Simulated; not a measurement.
# MoS: energy against volume, part 4 of 4

The task, for MoS: follow energy and moments against volume.

DFT r2SCAN+U, scalar-relativistic, plane waves, PAW. The steps go on from the part before.

## (6) V/V0 = 1.1, start: ferromagnetic

Input file input.yaml:

```yaml
crystal:
  lattice:
    - [3.5024137544, 0.0, 0.0]
    - [0.0, 3.5024137544, 0.0]
    - [0.0, 0.0, 3.5024137544]
  atoms:
    - { symbol: Mo, position: [0.0, 0.0, 0.0], spin: 2.0 }
    - { symbol: S, position: [0.5, 0.5, 0.5] }
basis:
  ecutwfc: 500
kpoints:
  mp_grid: { grid: [12, 12, 12] }
hamiltonian:
  xc: r2scan
  hubbard: { sites: [{ species: Mo, l: d, u_eff: 4.38 }] }
scf:
  occupations: { method: gaussian, width: 0.1 }
output:
  forces: true
  stress: true
  eigenvalues: true
  populations: true
magnetization:
  spin_polarized: true
```

Run with:

```
> dft run input.yaml --threads 1 --pin off --max-ram 2560MiB --backend cpu --events-out ev --progress --plain --runs-dir out
```

Output:

```text
Warning: RAYON_NUM_THREADS=1 ignored (pool sized by the plan → 1); use --threads N
Mo: projections on atomic orbitals take those of the free atom [Ar 3d10] 4s2 4p6 4d5 5s1, of charge +0.00 (hamiltonian.pseudopotentials.projection_atoms); the dataset's partial waves leave at most 6.0e-6 of an orbital's norm unspanned inside its sphere
S: projections on atomic orbitals take those of the free atom [Ne] 3s2 3p4, of charge +0.00 (hamiltonian.pseudopotentials.projection_atoms); the dataset's partial waves leave at most 1.6e-7 of an orbital's norm unspanned inside its sphere
Engine: dft, x86_64-unknown-linux-gnu
Pseudopotentials: kind: paw
Pseudopotential: Mo, paw, valence charge 14, recommended cutoff 500 eV (meta_gga), Mo.paw
Pseudopotential: S, paw, valence charge 6, recommended cutoff 500 eV (meta_gga), S.paw
Functional definition: r2SCAN
  parameter k0 = 0.174
  parameter k1 = 0.065
  parameter a1 = 4.9479
  exchange = r2scan_x(k0 = k0, k1 = k1, a1 = a1)
  correlation = r2scan_c
Crystal: 2 atoms, lattice volume = 42.964 Å³
Basis set: ecut = 500 eV, 1045 PW (Γ), exchange–correlation on 108×108×108 points (64 copies of the dense FFT grid, shifted against one another)
Bands: 15, of which v1, the nominal top of the filled ones, is band 10 counted from 1 (9 counted from 0)
Symmetry: 48 space group operations
Space group: Pm-3m (ITA 221), of the structure as read, at distance tolerance 3.5e-5 Å
Magnetic group: BNS 221.92 (UNI 1594), of the structure as read, at distance tolerance 3.5e-5 Å
k-points: 84 of 1728
Non-local potential: Mo, projectors of the file, l = 0: 3, l = 1: 2, l = 2: 2, l = 3: 1
Non-local potential: S, projectors of the file, l = 0: 2, l = 1: 2, l = 2: 2
PAW form: soft (Blöchl's): semilocal exchange-correlation on the pseudo side does not see the compensation charge
PAW frozen core: Mo, regenerated for the run's functional (the file was generated under x = pbe(κ = 0.804, μ = 0.2195149727645171), c = pbe(β = 0.06672455060314922))
PAW frozen core: S, regenerated for the run's functional (the file was generated under x = pbe(κ = 0.804, μ = 0.2195149727645171), c = pbe(β = 0.06672455060314922))
PAW one-centre angular grid: Mo, 590 points (default); XC on 160 Gauss nodes
PAW one-centre angular grid: S, 302 points (default); XC on 160 Gauss nodes
Initial density: superposition of atomic densities (chi_scale 0.1, normalization cell)
Starting moments: Σ|m| = 2 μB on 1 of 2 sites
Initial wavefunctions: pseudopotential atomic-orbital guess
Functional: x = r2scan, c = r2scan; τ floored in thin density (d = 2e-4 eV/Å³)
SCF iter   1: F=—  HF=-5868.069520 eV  |F-HF|=—  |Δ(HF+E_count)|=         —  Δρ=5.38e-2 (↑3.16e-2 ↓5.38e-2)  dr2=3.39e0  dr2_τ=1.06e-1  dr2_m=4.48e-1  M=3.575 μB ∫|m|=3.591 μB  β_m=1.00  ethr=3.10e-3  ⟨swp⟩=5.1  Hψ=13384  notcnv=0
preconditioner: auto → none  [metal: Δε(μ)=0.014 eV  Ē_g=8.471 eV  σ=0.100 eV  W_gap=0.08  n_scr=6 (ndim 8)  ℏωp=19.6 eV  f_vac=0.000  D(μ)=2.14/eV (n_scr^D=18)  sad-step TF]
SCF iter   2: F=—  HF=-5869.254375 eV  |F-HF|=—  |Δ(HF+E_count)|=    1.18e0  Δρ=2.91e-2 (↑1.11e-2 ↓2.91e-2)  dr2=9.16e-1  dr2_τ=1.73e-2  dr2_m=1.05e-1  M=4.000 μB ∫|m|=4.307 μB  β_m=1.00  ethr=3.10e-3  ⟨swp⟩=2.7  Hψ=6182  notcnv=0  defer=102  κ⁻¹=1.0e0(r=1)
SCF iter   3: F=—  HF=-5869.622642 eV  |F-HF|=—  |Δ(HF+E_count)|=   3.68e-1  Δρ=9.81e-3 (↑9.41e-3 ↓9.81e-3)  dr2=4.30e-2  dr2_τ=8.94e-3  dr2_m=2.50e-2  M=4.000 μB ∫|m|=4.635 μB  β_m=1.00  ethr=3.10e-3  ⟨swp⟩=2.6  Hψ=4477  notcnv=0  defer=102  κ⁻¹=1.6e-2(r=2)
SCF iter   4: F=—  HF=-5869.880583 eV  |F-HF|=—  |Δ(HF+E_count)|=   2.58e-1  Δρ=6.04e-3 (↑6.04e-3 ↓3.31e-3)  dr2=1.75e-2  dr2_τ=1.09e-3  dr2_m=4.06e-3  M=4.000 μB ∫|m|=4.781 μB  β_m=1.00  ethr=2.15e-4  ⟨swp⟩=2.7  Hψ=4890  notcnv=0  defer=102  κ⁻¹=3.6e-3(r=3)
SCF iter   5: F=—  HF=-5870.013187 eV  |F-HF|=—  |Δ(HF+E_count)|=   1.33e-1  Δρ=1.36e-3 (↑1.36e-3 ↓1.17e-3)  dr2=4.72e-4  dr2_τ=1.28e-4  dr2_m=4.44e-4  M=4.000 μB ∫|m|=4.834 μB  β_m=1.20  ethr=8.75e-5  ⟨swp⟩=2.1  Hψ=4539  notcnv=0  defer=102
Mixer restart at iter 5: flushing history
spin-set hold released at iteration 5 (site moments contracting): the magnetisation degrees of freedom join the quasi-Newton model from the next iteration; the mixer history was flushed
SCF iter   6: F=—  HF=-5870.084217 eV  |F-HF|=—  |Δ(HF+E_count)|=   7.10e-2  Δρ=1.15e-3 (↑1.15e-3 ↓6.84e-4)  dr2=9.04e-4  dr2_τ=3.99e-5  dr2_m=1.72e-4  M=4.000 μB ∫|m|=4.879 μB  β_m=1.20  ethr=2.36e-6  ⟨swp⟩=2.1  Hψ=4174  notcnv=0  defer=101  κ⁻¹=1.0e0(r=1)
SCF iter   7: F=—  HF=-5870.158728 eV  |F-HF|=—  |Δ(HF+E_count)|=   7.45e-2  Δρ=7.40e-4 (↑6.36e-4 ↓7.40e-4)  dr2=1.70e-4  dr2_τ=3.97e-5  dr2_m=1.46e-4  M=4.000 μB ∫|m|=4.960 μB  β_m=1.20  ethr=2.36e-6  ⟨swp⟩=2.6  Hψ=4969  notcnv=0  defer=101  κ⁻¹=1.3e-2(r=2)
SCF iter   8: F=—  HF=-5870.159101 eV  |F-HF|=—  |Δ(HF+E_count)|=   3.73e-4  Δρ=2.42e-4 (↑2.42e-4 ↓2.03e-4)  dr2=5.74e-5  dr2_τ=3.65e-6  dr2_m=8.20e-7  M=4.000 μB ∫|m|=4.956 μB  β_m=1.20  ethr=8.52e-7  ⟨swp⟩=2.5  Hψ=4186  notcnv=0  defer=100  κ⁻¹=4.7e-3(r=3)
SCF iter   9: F=—  HF=-5870.159150 eV  |F-HF|=—  |Δ(HF+E_count)|=   4.94e-5  Δρ=1.36e-4 (↑1.36e-4 ↓1.11e-4)  dr2=1.75e-5  dr2_τ=5.02e-7  dr2_m=2.88e-7  M=4.000 μB ∫|m|=4.957 μB  β_m=1.20  ethr=2.87e-7  ⟨swp⟩=1.7  Hψ=3079  notcnv=0  defer=101  κ⁻¹=4.2e-4(r=4)
SCF iter  10: F=—  HF=-5870.159186 eV  |F-HF|=—  |Δ(HF+E_count)|=   3.66e-5  Δρ=5.68e-5 (↑5.68e-5 ↓4.35e-5)  dr2=1.21e-6  dr2_τ=1.36e-7  dr2_m=5.30e-7  M=4.000 μB ∫|m|=4.957 μB  β_m=1.20  ethr=8.77e-8  ⟨swp⟩=2.2  Hψ=3653  notcnv=0  defer=101  κ⁻¹=5.0e-5(r=5)
SCF iter  11: F=—  HF=-5870.159191 eV  |F-HF|=—  |Δ(HF+E_count)|=   4.86e-6  Δρ=1.72e-5 (↑1.23e-5 ↓1.72e-5)  dr2=1.84e-7  dr2_τ=8.69e-9  dr2_m=2.06e-8  M=4.000 μB ∫|m|=4.958 μB  β_m=1.20  ethr=6.07e-9  ⟨swp⟩=2.6  Hψ=4029  notcnv=0  defer=101  κ⁻¹=1.3e-5(r=6)
SCF iter  12: F=-5870.159191 eV  HF=-5870.159191 eV  |F-HF|=1.80e-9  |Δ(HF+E_count)|=   1.78e-7  Δρ=7.32e-6 (↑7.13e-6 ↓7.32e-6)  dr2=4.85e-8  dr2_τ=1.55e-9  dr2_m=8.02e-10  M=4.000 μB ∫|m|=4.958 μB  ethr=5.00e-10  ⟨swp⟩=6.7  Hψ=8992  notcnv=0
SCF 1 converged in 12 iterations: F = -5870.159191 eV  dr2 = 4.85e-8
this state was not tested for a lower state beside it, because the mixer in use, unlike msr1, does not test its closes by its own steps (another_mixer; see scf.mixing.algorithm and scf.lower_state_search)
SCF converged after 12 iterations
Magnetization: 4.0000 μB (12.0000 up, 8.0000 down)
Absolute magnetization: 4.9572 μB (∫|ρ↑−ρ↓|, with the PAW one-centre terms)
Spin contamination: 0.3735 ħ² per cell (⟨S²⟩ above its minimum at these occupations)
Per-site moments (μB) at R_I (Å): [(3.7671149781977653, 1.251186455423203), (-0.46247041955550144, 1.251186455423203)]
Free energy (F): -5870.159191 eV
Harris-Foulkes:  -5870.159191 eV  (|F-HF|=1.80e-9)
Internal energy: -5870.156513 eV  (E = F + TS)
E sigma→0 (E₀):  -5870.157852 eV
Entropy (-TS):   -0.002679 eV (-1.339 meV/atom)
Fermi energy:    10.158735 eV
--- Per-component energies (eV) ---
  E_band       = -191.630565
  E_kinetic    = 544.965138
  E_local      = -1306.085389  (includes V_loc(G=0)·N_el)
  E_nonlocal   = 178.105100
  E_hartree    = 439.524758
  E_xc         = -267.662245
  E_vxc        = -347.681333  (∫ρ·V_xc dr)
  E_hubbard    = 1.231684  (on-site DFT+U / exact-exchange correction)
  E_vhub       = -8.205304  (the Hubbard potential's part of the band-sum identity)
  E_paw        = -3829.799385  (= ΣΔE_a)
  E_vpaw       = -153.841323  (= ΣTr[D̂ρ^β])
  E_aug_tail   = 0.000002  (compensation charges beyond the density's cutoff)
  E_vtau       = 22.056802  (kinetic-family band-sum trace: ∫τ·v_τ [+ j·A + Jᵃ·Aᵃ] dr)
  E_ewald      = -1630.105206
  E_core_change = -0.330970  (= ΣΔE_core)
  E_smearing   = -0.002679  (= −TS)
  E_closure    = 0.000000  (closes the sum)
  Σ components = -5870.159191   (vs F -5870.159191, Δ=0.00e0)
--- Forces (eV/Å), atoms counted from 1 ---
  atom   1  Mo    -0.00000000    -0.00000000     0.00000000
  atom   2  S      0.00000000     0.00000000    -0.00000000
  max |Σ_I F_I| component: 9.86e-31 eV/Å
--- Stress (GPa, compression-positive) ---
       -6.005876       0.000000      -0.000000
        0.000000      -6.005876       0.000000
       -0.000000       0.000000      -6.005876
  P = ⅓ Tr σ = -6.0059 GPa (-60.059 kbar)
--- Band table (eV; the first three rows and the last of 168) ---
  k-point 0 ↑: bands = ["-53.3079", "-26.8746", "-26.8746", "-26.8746", "-3.6564", "5.1236", "5.1236", "8.1049", "8.1049", "8.1049", "8.6520", "8.6520", "8.6520", "10.6251", "18.9763"]
  k-point 1 ↑: bands = ["-53.3076", "-26.8810", "-26.8742", "-26.8742", "-3.6065", "5.1206", "5.1481", "7.7270", "7.7270", "8.1153", "8.2373", "9.0677", "9.0677", "11.1279", "18.8257"]
  k-point 2 ↑: bands = ["-53.3071", "-26.8980", "-26.8729", "-26.8729", "-3.4643", "4.9957", "5.2164", "7.2260", "7.2260", "7.7258", "8.1440", "9.6804", "9.6804", "12.0054", "18.4347"]
  k-point 83 ↓: bands = ["-50.1915", "-23.3725", "-23.3725", "-23.3725", "-2.4255", "5.8995", "5.8995", "5.8995", "14.6595", "14.6595", "14.6595", "16.4714", "16.4714", "16.4714", "16.9669"]
Occupation matrices written to <dir>
--- Löwdin populations: 2 sites ---
  site symbol       q [e]    m [muB]
     0     Mo     13.3511     4.5153
     1      S      6.5493    -0.5711
  spilling = 0.004980 (of n_electrons = 20.000000)
```

It took 53 s on 1 thread of Intel Xeon at 2.50GHz (Skylake/Cascade Lake), shared host; peak memory 0.54 GiB.

This run gives -2935.0789 eV/atom at zero smearing, pressure -6.01 GPa and no gap on the mesh. Site moments in spheres: Mo +3.77, S -0.46 μB; cell moment 4.00 μB. The log warns that the count of filled bands differs between k-points; that the state wasn't tested for a lower one.

## (7) V/V0 = 1.18, start: ferromagnetic

input.yaml: that of step 6 with these lines changed.

```diff
@@ -2,5 +2,5 @@
   lattice:
-    - [3.5024137544, 0.0, 0.0]
-    - [0.0, 3.5024137544, 0.0]
-    - [0.0, 0.0, 3.5024137544]
+    - [3.58534174, 0.0, 0.0]
+    - [0.0, 3.58534174, 0.0]
+    - [0.0, 0.0, 3.58534174]
   atoms:
```

Run with:

```
> dft run input.yaml --threads 1 --pin off --max-ram 2560MiB --backend cpu --events-out ev --progress --plain --runs-dir out
```

Output:

```text
Warning: RAYON_NUM_THREADS=1 ignored (pool sized by the plan → 1); use --threads N
Mo: projections on atomic orbitals take those of the free atom [Ar 3d10] 4s2 4p6 4d5 5s1, of charge +0.00 (hamiltonian.pseudopotentials.projection_atoms); the dataset's partial waves leave at most 6.0e-6 of an orbital's norm unspanned inside its sphere
S: projections on atomic orbitals take those of the free atom [Ne] 3s2 3p4, of charge +0.00 (hamiltonian.pseudopotentials.projection_atoms); the dataset's partial waves leave at most 1.6e-7 of an orbital's norm unspanned inside its sphere
Engine: dft, x86_64-unknown-linux-gnu
Pseudopotentials: kind: paw
Pseudopotential: Mo, paw, valence charge 14, recommended cutoff 500 eV (meta_gga), Mo.paw
Pseudopotential: S, paw, valence charge 6, recommended cutoff 500 eV (meta_gga), S.paw
Functional definition: r2SCAN
  parameter k0 = 0.174
  parameter k1 = 0.065
  parameter a1 = 4.9479
  exchange = r2scan_x(k0 = k0, k1 = k1, a1 = a1)
  correlation = r2scan_c
Crystal: 2 atoms, lattice volume = 46.088 Å³
Basis set: ecut = 500 eV, 1189 PW (Γ), exchange–correlation on 108×108×108 points (64 copies of the dense FFT grid, shifted against one another)
Bands: 15, of which v1, the nominal top of the filled ones, is band 10 counted from 1 (9 counted from 0)
Symmetry: 48 space group operations
Space group: Pm-3m (ITA 221), of the structure as read, at distance tolerance 3.6e-5 Å
Magnetic group: BNS 221.92 (UNI 1594), of the structure as read, at distance tolerance 3.6e-5 Å
k-points: 84 of 1728
Non-local potential: Mo, projectors of the file, l = 0: 3, l = 1: 2, l = 2: 2, l = 3: 1
Non-local potential: S, projectors of the file, l = 0: 2, l = 1: 2, l = 2: 2
PAW form: soft (Blöchl's): semilocal exchange-correlation on the pseudo side does not see the compensation charge
PAW frozen core: Mo, regenerated for the run's functional (the file was generated under x = pbe(κ = 0.804, μ = 0.2195149727645171), c = pbe(β = 0.06672455060314922))
PAW frozen core: S, regenerated for the run's functional (the file was generated under x = pbe(κ = 0.804, μ = 0.2195149727645171), c = pbe(β = 0.06672455060314922))
PAW one-centre angular grid: Mo, 590 points (default); XC on 160 Gauss nodes
PAW one-centre angular grid: S, 302 points (default); XC on 160 Gauss nodes
Initial density: superposition of atomic densities (chi_scale 0.1, normalization cell)
Starting moments: Σ|m| = 2 μB on 1 of 2 sites
Initial wavefunctions: pseudopotential atomic-orbital guess
Functional: x = r2scan, c = r2scan; τ floored in thin density (d = 2e-4 eV/Å³)
SCF iter   1: F=—  HF=-5867.826088 eV  |F-HF|=—  |Δ(HF+E_count)|=         —  Δρ=5.62e-2 (↑3.13e-2 ↓5.62e-2)  dr2=3.66e0  dr2_τ=1.25e-1  dr2_m=5.52e-1  M=3.834 μB ∫|m|=3.842 μB  β_m=1.00  ethr=3.10e-3  ⟨swp⟩=5.1  Hψ=13237  notcnv=0
preconditioner: auto → none  [metal: Δε(μ)=0.010 eV  Ē_g=8.175 eV  σ=0.100 eV  W_gap=0.05  n_scr=6 (ndim 8)  ℏωp=18.9 eV  f_vac=0.000  D(μ)=2.31/eV (n_scr^D=18)  sad-step TF]
SCF iter   2: F=—  HF=-5869.149305 eV  |F-HF|=—  |Δ(HF+E_count)|=    1.32e0  Δρ=2.54e-2 (↑9.07e-3 ↓2.54e-2)  dr2=9.64e-1  dr2_τ=1.34e-2  dr2_m=6.74e-2  M=4.000 μB ∫|m|=4.402 μB  β_m=1.00  ethr=3.10e-3  ⟨swp⟩=2.8  Hψ=6191  notcnv=0  defer=102  κ⁻¹=1.0e0(r=1)
SCF iter   3: F=—  HF=-5869.479340 eV  |F-HF|=—  |Δ(HF+E_count)|=   3.30e-1  Δρ=9.74e-3 (↑9.74e-3 ↓9.63e-3)  dr2=4.71e-2  dr2_τ=9.66e-3  dr2_m=2.77e-2  M=4.000 μB ∫|m|=4.756 μB  β_m=1.00  ethr=3.10e-3  ⟨swp⟩=2.6  Hψ=4441  notcnv=0  defer=102  κ⁻¹=6.7e-3(r=2)
SCF iter   4: F=—  HF=-5869.740075 eV  |F-HF|=—  |Δ(HF+E_count)|=   2.61e-1  Δρ=6.36e-3 (↑6.36e-3 ↓2.53e-3)  dr2=2.24e-2  dr2_τ=1.20e-3  dr2_m=5.11e-3  M=4.000 μB ∫|m|=4.927 μB  β_m=1.00  ethr=2.36e-4  ⟨swp⟩=2.6  Hψ=4718  notcnv=0  defer=102  κ⁻¹=2.8e-3(r=3)
SCF iter   5: F=—  HF=-5869.869712 eV  |F-HF|=—  |Δ(HF+E_count)|=   1.30e-1  Δρ=1.80e-3 (↑1.80e-3 ↓9.70e-4)  dr2=2.13e-3  dr2_τ=1.35e-4  dr2_m=5.00e-4  M=4.000 μB ∫|m|=4.980 μB  β_m=1.20  ethr=1.12e-4  ⟨swp⟩=2.2  Hψ=4572  notcnv=0  defer=102
Mixer restart at iter 5: flushing history
spin-set hold released at iteration 5 (site moments contracting): the magnetisation degrees of freedom join the quasi-Newton model from the next iteration; the mixer history was flushed
SCF iter   6: F=—  HF=-5869.939655 eV  |F-HF|=—  |Δ(HF+E_count)|=   6.99e-2  Δρ=9.85e-4 (↑9.85e-4 ↓7.35e-4)  dr2=1.09e-3  dr2_τ=3.01e-5  dr2_m=1.03e-4  M=4.000 μB ∫|m|=5.020 μB  β_m=1.20  ethr=1.06e-5  ⟨swp⟩=2.2  Hψ=3911  notcnv=0  defer=101  κ⁻¹=1.0e0(r=1)
SCF iter   7: F=—  HF=-5870.012979 eV  |F-HF|=—  |Δ(HF+E_count)|=   7.33e-2  Δρ=4.92e-4 (↑4.92e-4 ↓2.84e-4)  dr2=1.18e-4  dr2_τ=8.57e-6  dr2_m=3.13e-5  M=4.000 μB ∫|m|=5.099 μB  β_m=1.20  ethr=5.47e-6  ⟨swp⟩=2.3  Hψ=4792  notcnv=0  defer=101  κ⁻¹=2.4e-3(r=2)
SCF iter   8: F=—  HF=-5870.013138 eV  |F-HF|=—  |Δ(HF+E_count)|=   1.59e-4  Δρ=1.75e-4 (↑1.75e-4 ↓1.68e-4)  dr2=3.22e-5  dr2_τ=7.45e-7  dr2_m=9.81e-7  M=4.000 μB ∫|m|=5.094 μB  β_m=1.20  ethr=5.91e-7  ⟨swp⟩=2.0  Hψ=3486  notcnv=0  defer=101  κ⁻¹=9.5e-4(r=3)
SCF iter   9: F=—  HF=-5870.013190 eV  |F-HF|=—  |Δ(HF+E_count)|=   5.17e-5  Δρ=8.78e-5 (↑8.78e-5 ↓8.78e-5)  dr2=8.11e-6  dr2_τ=2.79e-7  dr2_m=5.01e-7  M=4.000 μB ∫|m|=5.095 μB  β_m=1.20  ethr=1.61e-7  ⟨swp⟩=2.0  Hψ=3389  notcnv=0  defer=102  κ⁻¹=2.4e-4(r=4)
SCF iter  10: F=—  HF=-5870.013211 eV  |F-HF|=—  |Δ(HF+E_count)|=   2.10e-5  Δρ=3.96e-5 (↑3.96e-5 ↓2.55e-5)  dr2=5.88e-7  dr2_τ=6.26e-8  dr2_m=2.00e-7  M=4.000 μB ∫|m|=5.096 μB  β_m=1.20  ethr=4.06e-8  ⟨swp⟩=2.0  Hψ=3676  notcnv=0  defer=102  κ⁻¹=9.1e-5(r=5)
SCF iter  11: F=—  HF=-5870.013212 eV  |F-HF|=—  |Δ(HF+E_count)|=   1.32e-6  Δρ=1.60e-5 (↑1.13e-5 ↓1.60e-5)  dr2=2.22e-7  dr2_τ=6.18e-9  dr2_m=8.06e-9  M=4.000 μB ∫|m|=5.096 μB  β_m=1.20  ethr=2.94e-9  ⟨swp⟩=2.0  Hψ=4136  notcnv=0  defer=100  κ⁻¹=5.7e-6(r=6)
SCF iter  12: F=-5870.013212 eV  HF=-5870.013212 eV  |F-HF|=1.45e-8  |Δ(HF+E_count)|=   7.03e-8  Δρ=6.84e-6 (↑6.84e-6 ↓5.84e-6)  dr2=4.15e-8  dr2_τ=3.00e-9  dr2_m=1.56e-9  M=4.000 μB ∫|m|=5.097 μB  ethr=5.00e-10  ⟨swp⟩=7.0  Hψ=10898  notcnv=0
SCF 1 converged in 12 iterations: F = -5870.013212 eV  dr2 = 4.15e-8
this state was not tested for a lower state beside it, because the mixer in use, unlike msr1, does not test its closes by its own steps (another_mixer; see scf.mixing.algorithm and scf.lower_state_search)
SCF converged after 12 iterations
Magnetization: 4.0000 μB (12.0000 up, 8.0000 down)
Absolute magnetization: 5.0958 μB (∫|ρ↑−ρ↓|, with the PAW one-centre terms)
Spin contamination: 0.4290 ħ² per cell (⟨S²⟩ above its minimum at these occupations)
Per-site moments (μB) at R_I (Å): [(3.866327678618558, 1.2808112740865896), (-0.5323951088873596, 1.2808112740865896)]
Free energy (F): -5870.013212 eV
Harris-Foulkes:  -5870.013212 eV  (|F-HF|=1.45e-8)
Internal energy: -5870.010416 eV  (E = F + TS)
E sigma→0 (E₀):  -5870.011814 eV
Entropy (-TS):   -0.002796 eV (-1.398 meV/atom)
Fermi energy:    9.027365 eV
--- Per-component energies (eV) ---
  E_band       = -210.124527
  E_kinetic    = 543.371605
  E_local      = -1361.739147  (includes V_loc(G=0)·N_el)
  E_nonlocal   = 178.156179
  E_hartree    = 458.413120
  E_xc         = -266.801755
  E_vxc        = -346.631111  (∫ρ·V_xc dr)
  E_hubbard    = 1.113813  (on-site DFT+U / exact-exchange correction)
  E_vhub       = -8.422873  (the Hubbard potential's part of the band-sum identity)
  E_paw        = -3829.791954  (= ΣΔE_a)
  E_vpaw       = -153.850592  (= ΣTr[D̂ρ^β])
  E_aug_tail   = 0.000007  (compensation charges beyond the density's cutoff)
  E_vtau       = 22.167101  (kinetic-family band-sum trace: ∫τ·v_τ [+ j·A + Jᵃ·Aᵃ] dr)
  E_ewald      = -1592.401313
  E_core_change = -0.330970  (= ΣΔE_core)
  E_smearing   = -0.002796  (= −TS)
  E_closure    = 0.000000  (closes the sum)
  Σ components = -5870.013212   (vs F -5870.013212, Δ=0.00e0)
--- Forces (eV/Å), atoms counted from 1 ---
  atom   1  Mo    -0.00000000     0.00000000     0.00000000
  atom   2  S      0.00000000     0.00000000     0.00000000
  max |Σ_I F_I| component: 4.86e-30 eV/Å
--- Stress (GPa, compression-positive) ---
       -8.730588       0.000000       0.000000
        0.000000      -8.730588       0.000000
        0.000000       0.000000      -8.730588
  P = ⅓ Tr σ = -8.7306 GPa (-87.306 kbar)
--- Band table (eV; the first three rows and the last of 168) ---
  k-point 0 ↑: bands = ["-54.3044", "-27.8789", "-27.8789", "-27.8789", "-4.2910", "4.3437", "4.3437", "7.0131", "7.0131", "7.0131", "7.7323", "7.7323", "7.7323", "9.2603", "17.8251"]
  k-point 1 ↑: bands = ["-54.3042", "-27.8836", "-27.8785", "-27.8785", "-4.2477", "4.3441", "4.3650", "6.7206", "6.7206", "7.0219", "7.2907", "8.0593", "8.0593", "9.7814", "17.7012"]
  k-point 2 ↑: bands = ["-54.3039", "-27.8964", "-27.8776", "-27.8776", "-4.1250", "4.2408", "4.4242", "6.2808", "6.2808", "6.7671", "7.0462", "8.6005", "8.6005", "10.6391", "17.3750"]
  k-point 83 ↓: bands = ["-51.1675", "-24.3314", "-24.3314", "-24.3314", "-3.4404", "5.1809", "5.1809", "5.1809", "13.6542", "13.6542", "13.6542", "15.3140", "15.3140", "15.3140", "15.8606"]
Occupation matrices written to <dir>
--- Löwdin populations: 2 sites ---
  site symbol       q [e]    m [muB]
     0     Mo     13.3426     4.5871
     1      S      6.5613    -0.6407
  spilling = 0.004805 (of n_electrons = 20.000000)
```

It took 56 s on 1 thread of Intel Xeon at 2.50GHz (Skylake/Cascade Lake), shared host; peak memory 0.56 GiB.

Read-out: -2935.0059 eV/atom at zero smearing, pressure -8.73 GPa and no gap on the mesh. Site moments in spheres: Mo +3.87, S -0.53 μB; cell moment 4.00 μB. The log warns that the count of filled bands differs between k-points; that the state wasn't tested for a lower one.

## (8) The sweep of the volume side by side

The cell is scaled evenly at fixed fractional positions; V0 is the volume of the base cell. Start: ferromagnetic. The moments by site are integrated in spheres around the atoms, sized by the neighbour distance.

```csv
V/V0,energy above the lowest (meV/atom),pressure (GPa),cell moment (μB),site moments (μB)
0.86,128,17.4,4.00,"Mo +3.41, S -0.21"
0.92,36.6,8.2,4.00,"Mo +3.51, S -0.28"
0.96,8.38,3.6,4.00,"Mo +3.57, S -0.33"
1.00,0.00,0.0,4.00,"Mo +3.63, S -0.37"
1.04,7.25,-2.8,4.00,"Mo +3.69, S -0.41"
1.10,40.3,-6.0,4.00,"Mo +3.77, S -0.46"
1.18,113,-8.7,4.00,"Mo +3.87, S -0.53"
```

Stopped at the time limit and not shown: V/V0 = 0.8.

## (9) Outcome

The summary covers parts 1 to 4.

| quantity | value |
| --- | --- |
| lowest point, start “ferromagnetic” | V/V0 = 1.00 |

What this shows: For the start “ferromagnetic” the lowest point lies at V/V0 = 1.00. The pressure passes through zero near V/V0 = 1.000, about 19.53 Å³/atom. The largest site moment goes from 3.41 μB at the smallest volume to 3.87 μB at the largest, growing as the bands narrow. The magnetic state reached may not be the lowest one.
